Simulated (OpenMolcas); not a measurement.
# A workflow on C2H7Ga (SMILES [CH3][GaH][CH3])

Aim: a single-point energy (HF/ANO-RCC-MB), then a single-point energy (CASSCF(2,2)/ANO-RCC-VDZP), then the energy along one coordinate (CASPT2(2,2)/ANO-RCC-VDZP), then an energy scan (SC-NEVPT2(2,2)/ANO-RCC-VDZP), then the energy along one coordinate (MC-PDFT[tPBE](2,2)/ANO-RCC-VDZP) of C2H7Ga. 

The results are computed with OpenMolcas 26.06.

### 1 Starting point

The species is C2H7Ga (10 atoms), meant as a singlet with charge 0. SMILES: `[CH3][GaH][CH3]`. The coordinates come from a PBE0-D4/def2-TZVP relaxation.

Bond lengths: C1–Ga2 1.971 Å, Ga2–C3 1.971 Å, C1–H4 1.096 Å, C1–H5 1.091 Å, C1–H6 1.092 Å, Ga2–H7 1.579 Å, C3–H8 1.096 Å, C3–H9 1.091 Å, C3–H10 1.092 Å. Some angles: C1–Ga2–C3 120.1°, C1–Ga2–H7 120.0°, C3–Ga2–H7 119.9°, Ga2–C1–H4 109.0°, Ga2–C1–H5 112.5°, Ga2–C1–H6 111.5°, Ga2–C3–H8 109.0°, Ga2–C3–H9 112.5°, Ga2–C3–H10 111.5°, H4–C1–H5 107.5°.

### 2 The energy at HF/ANO-RCC-MB (DKH2) (run 1)

mol.xyz

```xyz
10

C     -1.063400     1.142800    -0.711800
Ga     0.649000     0.266100    -0.281300
C      0.681500    -1.321500     0.886900
H     -1.533700     0.614200    -1.548200
H     -0.935400     2.183800    -1.011500
H     -1.759700     1.095200     0.128600
H      1.997300     0.836500    -0.872600
H      0.687700    -0.994000     1.932300
H      1.569300    -1.935900     0.730500
H     -0.209600    -1.938300     0.750100
```

step1.inp

```
&gateway
  coord = mol.xyz
  basis = ANO-RCC-MB
  group = NoSym

&seward

&scf
  prorbitals = 0

&localisation
  occupied
  freeze
  pipek-mezey

&localisation
  fileorb = $Project.LocOrb
  virtual
  pipek-mezey
```

Command:

```console
$ export MOLCAS_MEM=1860
$ pymolcas step1.inp > step1.log
```

The log of the run:

```text
--- Start Module: gateway ---
[...]
--- Stop Module: gateway /rc=_RC_ALL_IS_WELL_ ---
[...]
      Basis functions           35
[...]
       Convergence after   8 Iterations
[...]
::    Total SCF energy                              -2021.8664622290
[...]
      Total spin, S                                     0.0000000000
[...]
      Total electronic charge=   50.000000
      Total            charge=   -0.000000
[...]
      Dipole Moment (debye):
      Origin of the operator (angstrom)=    0.3997    0.1606   -0.1718
                   X= -3.8934E-01               Y= -1.6486E-01               Z=  1.7098E-01           Total=  4.5607E-01
      Quadrupole Moment (debye*angstrom):
[...]
--- Start Module: localisation ---
[...]
--- Stop Module: localisation /rc=_RC_ALL_IS_WELL_ ---
--- Start Module: localisation ---
[...]
--- Stop Module: localisation /rc=_RC_ALL_IS_WELL_ ---
[...]
```

It took 4.2 s on 1 thread of Intel Xeon 6975P-C (Granite Rapids), shared host; peak memory 0.42 GiB.

### 3 A single-point energy at CASSCF(2,2)/ANO-RCC-VDZP (DKH2, RICD fitting) (run 2)

mol.xyz is that of step 2.

step2.inp

```
* C2H7Ga CASSCF

&GATEWAY
  Coord = mol.xyz
  Basis = ANO-RCC-MB
  Group = NoSym

&SEWARD

&RASSCF
  FileOrb = $CurrDir/step1.LocOrb
  Alter = 1
  1 26 27
  Spin = 1
  Nactel = 2 0 0
  Inactive = 24
  Ras2 = 2
  OrbListing = Nothing
>>> COPY $Project.RunFile RUNFIL1
>>> COPY $Project.RasOrb INPORB

&GATEWAY
  Coord = mol.xyz
  Basis = ANO-RCC-VDZP
  Group = NoSym
  RICD

&SEWARD
>>> COPY $Project.RunFile RUNFIL2

&EXPBAS

&RASSCF
  FileOrb = $Project.ExpOrb
  Spin = 1
  Nactel = 2 0 0
  Inactive = 24
  Ras2 = 2
  OrbListing = Nothing
  OrbAppear = Compact
```

Command:

```console
$ export MOLCAS_MEM=1860
$ pymolcas step2.inp > step2.log
```

The log of the run:

```text
--- Start Module: gateway ---
[...]
--- Stop Module: gateway /rc=_RC_ALL_IS_WELL_ ---
[...]
      Basis functions           35
[...]
      Number of active orbitals                  2
[...]
      Spin quantum number                      0.0
[...]
      Active orbitals                            2
[...]
      Number of CSFs                             3
[...]
      Number of root(s) required                 1
[...]
      Convergence after 10 iterations
[...]
      printout of CI-coefficients larger than  0.05 for root  1
      energy=   -2021.878364
      conf/sym  11     Coeff  Weight
             1  20   0.99407 0.98817
             3  02  -0.10876 0.01183
      Natural orbitals and occupation numbers for root  1
      sym 1:   1.976342   0.023658
      ************************************************************************************************************************
      *                                                    Final results                                                     *
[...]
::    RASSCF root number  1 Total energy:  -2021.87836370
[...]
      Basis functions           90
[...]
--- Start Module: expbas ---
[...]
--- Stop Module: expbas /rc=_RC_ALL_IS_WELL_ ---
--- Start Module: rasscf ---
[...]
      Convergence after 11 iterations
[...]
      Natural orbitals and occupation numbers for root  1
      sym 1:   1.979565   0.020435
      ************************************************************************************************************************
      *                                                    Final results                                                     *
[...]
::    RASSCF root number  1 Total energy:  -2022.01495802
[...]
      Total electronic charge=   50.000000
      Total            charge=   -0.000000
[...]
      Dipole Moment (debye):
      Origin of the operator (angstrom)=    0.3997    0.1606   -0.1718
                   X= -5.5681E-01               Y= -1.4279E-01               Z=  1.7338E-01           Total=  6.0040E-01
      Quadrupole Moment (debye*angstrom):
[...]
--- Stop Module: rasscf /rc=_RC_ALL_IS_WELL_ ---
[...]
```

Wall time 11 s (1 thread of Intel Xeon 6975P-C (Granite Rapids), shared host); peak memory 0.41 GiB.

### 4 An energy scan at CASPT2(2,2)/ANO-RCC-VDZP (DKH2, RICD fitting, ipea shift 0.25 Eh, pt2 variant SS) (run 3)

step3.inp

```
* C2H7Ga CASPT2
>>> COPY $CurrDir/step2.RasOrb $Project.RasOrb
>>> ForEach K in (1, 2, 3, 4, 5, 6, 7, 8, 9)

&GATEWAY
 Coord
 $CurrDir/point$K.xyz
 Basis
 ANO-RCC-VDZP
 Group
 NoSym
 RICD

&SEWARD

&RASSCF
 FileOrb
 $Project.RasOrb
 Spin
 1
 Nactel
 2 0 0
 Inactive
 24
 Ras2
 2
 OrbListing
 Nothing
 OrbAppear
 Compact

&CASPT2
 Imaginary
 0.2
 Frozen
 11
>>> EndDo
```

Command:

```console
$ export MOLCAS_MEM=1860
$ pymolcas step3.inp > step3.log
```

The log of the run:

```text
[...]
      Basis functions           90
[...]
      Number of active orbitals                  2
[...]
      Spin quantum number                      0.0
[...]
      Active orbitals                            2
[...]
      Number of CSFs                             3
[...]
      Number of root(s) required                 1
[...]
      Convergence after 10 iterations
[...]
      printout of CI-coefficients larger than  0.05 for root  1
      energy=   -2021.995748
      conf/sym  11     Coeff  Weight
             1  20   0.99658 0.99316
             3  02  -0.08269 0.00684
      Natural orbitals and occupation numbers for root  1
      sym 1:   1.986324   0.013676
      ************************************************************************************************************************
      *                                                    Final results                                                     *
[...]
::    RASSCF root number  1 Total energy:  -2021.99574793
[...]
      E2 (Variational):          -0.5817705600
[...]
::    CASPT2 Root  1     Total energy:  -2022.57751849
[...]
      Convergence after 10 iterations
[...]
      Natural orbitals and occupation numbers for root  1
      sym 1:   1.979580   0.020420
      ************************************************************************************************************************
      *                                                    Final results                                                     *
[...]
      Convergence after 12 iterations
[...]
      Natural orbitals and occupation numbers for root  1
      sym 1:   1.684675   0.315325
      ************************************************************************************************************************
      *                                                    Final results                                                     *
[...]
      Convergence after 11 iterations
[...]
      Natural orbitals and occupation numbers for root  1
      sym 1:   1.419135   0.580865
      ************************************************************************************************************************
      *                                                    Final results                                                     *
[...]
      Convergence after 10 iterations
[...]
      Natural orbitals and occupation numbers for root  1
      sym 1:   1.175381   0.824619
      ************************************************************************************************************************
      *                                                    Final results                                                     *
[...]
::    RASSCF root number  1 Total energy:  -2021.90238028
[...]
::    CASPT2 Root  1     Total energy:  -2022.45398752
[...]
      Convergence after  7 iterations
[...]
      Natural orbitals and occupation numbers for root  1
      sym 1:   1.042484   0.957516
      ************************************************************************************************************************
      *                                                    Final results                                                     *
[...]
::    RASSCF root number  1 Total energy:  -2021.90147836
[...]
      Dipole Moment (debye):
      Origin of the operator (angstrom)=   -0.1149    0.4241   -0.3012
                   X= -1.0030E+00               Y= -1.6381E-03               Z=  9.7090E-02           Total=  1.0077E+00
      Quadrupole Moment (debye*angstrom):
[...]
      E2 (Variational):          -0.5509220644
      Total energy:           -2022.4524004184
[...]
      Reference weight:           0.86274
[...]
::    CASPT2 Root  1     Total energy:  -2022.45240042
[...]
```

Wall time 64 s (1 thread of Intel Xeon 6975P-C (Granite Rapids), shared host); peak memory 0.24 GiB.

The scan, from its lowest point:

```csv
Ga2–C1 (Å),energy (kJ/mol)
1.774,35.4
1.971,0.0
2.168,23.3
2.464,96.0
2.858,196.9
3.351,287.2
3.943,340.0
4.731,359.8
5.914,363.9
```

### 5 An energy scan at SC-NEVPT2(2,2)/ANO-RCC-VDZP (DKH2, RICD fitting, pt2 variant SC-NEVPT2) (run 4)

step4.input

```
>>> EXPORT MOLCAS_PRINT=2
>>> COPY $CurrDir/step2.RasOrb $Project.RasOrb
>>> ForEach K in (1, 2, 3, 4, 5, 6, 7, 8, 9)

&GATEWAY
  Coord = $CurrDir/point$K.xyz
  Basis = ANO-RCC-VDZP
  Group = NoSym
  RICD

&SEWARD

&RASSCF
  FileOrb = $Project.RasOrb
  Spin = 1
  Nactel = 2 0 0
  Inactive = 24
  Ras2 = 2
  OrbListing = Nothing
  OrbAppear = Compact

&CASPT2
  SC-NEVPT2
  Frozen = 11
>>> EndDo
```

Command:

```console
$ export MOLCAS_MEM=1860
$ pymolcas step4.input > step4.log
```

The log of the run:

```text
--- Start Module: gateway ---
[...]
--- Stop Module: gateway /rc=_RC_ALL_IS_WELL_ ---
[...]
      Basis functions           90
[...]
      Number of active orbitals                  2
[...]
      Spin quantum number                      0.0
[...]
      Active orbitals                            2
[...]
      Number of CSFs                             3
[...]
      Number of root(s) required                 1
[...]
      Convergence after 10 iterations
[...]
      printout of CI-coefficients larger than  0.05 for root  1
      energy=   -2021.995748
      conf/sym  11     Coeff  Weight
             1  20   0.99658 0.99316
             3  02  -0.08269 0.00684
      Natural orbitals and occupation numbers for root  1
      sym 1:   1.986324   0.013676
      ************************************************************************************************************************
      *                                                    Final results                                                     *
[...]
::    RASSCF root number  1 Total energy:  -2021.99574793
[...]
      E2 (Variational):          -0.5779597104
[...]
::    SC-NEVPT2 Root  1     Total energy:  -2022.57360646
[...]
      Convergence after 10 iterations
[...]
      Natural orbitals and occupation numbers for root  1
      sym 1:   1.979580   0.020420
      ************************************************************************************************************************
      *                                                    Final results                                                     *
[...]
      Convergence after 12 iterations
[...]
      Natural orbitals and occupation numbers for root  1
      sym 1:   1.684675   0.315325
      ************************************************************************************************************************
      *                                                    Final results                                                     *
[...]
      Convergence after 11 iterations
[...]
      Natural orbitals and occupation numbers for root  1
      sym 1:   1.419135   0.580865
      ************************************************************************************************************************
      *                                                    Final results                                                     *
[...]
      Convergence after 10 iterations
[...]
      Natural orbitals and occupation numbers for root  1
      sym 1:   1.175381   0.824619
      ************************************************************************************************************************
      *                                                    Final results                                                     *
[...]
::    RASSCF root number  1 Total energy:  -2021.90238028
[...]
::    SC-NEVPT2 Root  1     Total energy:  -2022.45141832
[...]
--- Start Module: rasscf ---
[...]
      Convergence after  7 iterations
[...]
      Natural orbitals and occupation numbers for root  1
      sym 1:   1.042484   0.957516
      ************************************************************************************************************************
      *                                                    Final results                                                     *
[...]
::    RASSCF root number  1 Total energy:  -2021.90147836
[...]
      Total electronic charge=   50.000000
      Total            charge=   -0.000000
[...]
--- Stop Module: rasscf /rc=_RC_ALL_IS_WELL_ ---
[...]
      E2 (Variational):          -0.5485136681
      Total energy:           -2022.4499920221
[...]
      Reference weight:           0.86251
[...]
::    SC-NEVPT2 Root  1     Total energy:  -2022.44999202
[...]
```

Wall time 59 s (1 thread of Intel Xeon 6975P-C (Granite Rapids), shared host); peak memory 0.24 GiB.

The scan, from its lowest point:

```csv
Ga2–C1 (Å),energy (kJ/mol)
1.774,38.7
1.971,0.0
2.168,20.7
2.464,91.6
2.858,193.2
3.351,286.4
3.943,340.1
4.731,359.5
5.914,363.3
```

### 6 The energy along one coordinate at MC-PDFT[tPBE](2,2)/ANO-RCC-VDZP (DKH2, RICD fitting) (run 5)

step5.input

```
>>> EXPORT MOLCAS_PRINT=2
>>> COPY $CurrDir/step2.RasOrb $Project.RasOrb
>>> ForEach K in (1, 2, 3, 4, 5, 6, 7, 8, 9)

&GATEWAY
 COORD
 $CurrDir/point$K.xyz
 BASIS
 ANO-RCC-VDZP
 GROUP
 NoSym
 RICD

&SEWARD

&RASSCF
 FILEORB
 $Project.RasOrb
 SPIN
 1
 NACTEL
 2 0 0
 INACTIVE
 24
 RAS2
 2
 ORBLISTING
 Nothing
 ORBAPPEAR
 Compact

&MCPDFT
 KSDFT
 T:PBE
>>> EndDo
```

Command:

```console
$ export MOLCAS_MEM=1860
$ pymolcas step5.input > step5.log
```

The log of the run:

```text
--- Start Module: gateway ---
[...]
--- Stop Module: gateway /rc=_RC_ALL_IS_WELL_ ---
[...]
      Basis functions           90
[...]
      Number of active orbitals                  2
[...]
      Spin quantum number                      0.0
[...]
      Active orbitals                            2
[...]
      Number of CSFs                             3
[...]
      Number of root(s) required                 1
[...]
      Convergence after 10 iterations
[...]
      printout of CI-coefficients larger than  0.05 for root  1
      energy=   -2021.995748
      conf/sym  11     Coeff  Weight
             1  20   0.99658 0.99316
             3  02  -0.08269 0.00684
      Natural orbitals and occupation numbers for root  1
      sym 1:   1.986324   0.013676
      ************************************************************************************************************************
      *                                                    Final results                                                     *
[...]
::    RASSCF root number  1 Total energy:  -2021.99574793
[...]
::    MCPDFT root number  1 Total energy:  -2023.84955417
[...]
      Convergence after 10 iterations
[...]
      Natural orbitals and occupation numbers for root  1
      sym 1:   1.979580   0.020420
      ************************************************************************************************************************
      *                                                    Final results                                                     *
[...]
      Convergence after 12 iterations
[...]
      Natural orbitals and occupation numbers for root  1
      sym 1:   1.684675   0.315325
      ************************************************************************************************************************
      *                                                    Final results                                                     *
[...]
      Convergence after 11 iterations
[...]
      Natural orbitals and occupation numbers for root  1
      sym 1:   1.419135   0.580865
      ************************************************************************************************************************
      *                                                    Final results                                                     *
[...]
      Convergence after 10 iterations
[...]
      Natural orbitals and occupation numbers for root  1
      sym 1:   1.175381   0.824619
      ************************************************************************************************************************
      *                                                    Final results                                                     *
[...]
::    RASSCF root number  1 Total energy:  -2021.90238028
[...]
::    MCPDFT root number  1 Total energy:  -2023.72311851
[...]
      Convergence after  7 iterations
[...]
      Natural orbitals and occupation numbers for root  1
      sym 1:   1.042484   0.957516
      ************************************************************************************************************************
      *                                                    Final results                                                     *
[...]
::    RASSCF root number  1 Total energy:  -2021.90147836
[...]
      Total electronic charge=   50.000000
      Total            charge=   -0.000000
[...]
      Dipole Moment (debye):
      Origin of the operator (angstrom)=   -0.1149    0.4241   -0.3012
                   X= -1.0030E+00               Y= -1.6381E-03               Z=  9.7090E-02           Total=  1.0077E+00
      Quadrupole Moment (debye*angstrom):
[...]
::    MCPDFT root number  1 Total energy:  -2023.72191431
[...]
```

It took 65 s on 1 thread of Intel Xeon 6975P-C (Granite Rapids), shared host; peak memory 0.24 GiB.

The scan, from its lowest point:

```csv
Ga2–C1 (Å),energy (kJ/mol)
1.774,35.9
1.971,0.0
2.168,20.6
2.464,89.3
2.858,188.8
3.351,284.9
3.943,345.5
4.731,367.8
5.914,371.0
```

### 7 Summary of results

| quantity | value |
| --- | --- |
| run 1, HF/ANO-RCC-MB: total energy | -2021.86646 Eh |
| run 1, HF/ANO-RCC-MB: dipole moment | 0.46 D |
| run 1, HF/ANO-RCC-MB: HOMO energy | -11.48 eV |
| run 1, HF/ANO-RCC-MB: LUMO energy | 1.72 eV |
| run 1, HF/ANO-RCC-MB: HOMO–LUMO gap | 13.20 eV |
| run 2, CASSCF(2,2)/ANO-RCC-VDZP: total energy | -2022.01496 Eh |
| run 2, CASSCF(2,2)/ANO-RCC-VDZP: dipole moment (CASSCF density) | 0.60 D |
| run 3, CASPT2(2,2)/ANO-RCC-VDZP: lowest energy of the scan | -2022.59102 Eh |
| run 4, SC-NEVPT2(2,2)/ANO-RCC-VDZP: lowest energy of the scan | -2022.58835 Eh |
| run 5, MC-PDFT[tPBE](2,2)/ANO-RCC-VDZP: lowest energy of the scan | -2023.86321 Eh |

What this shows: Mulliken charges (run 1, HF/ANO-RCC-MB) run from -0.73 on C1 to +0.79 on Ga2.
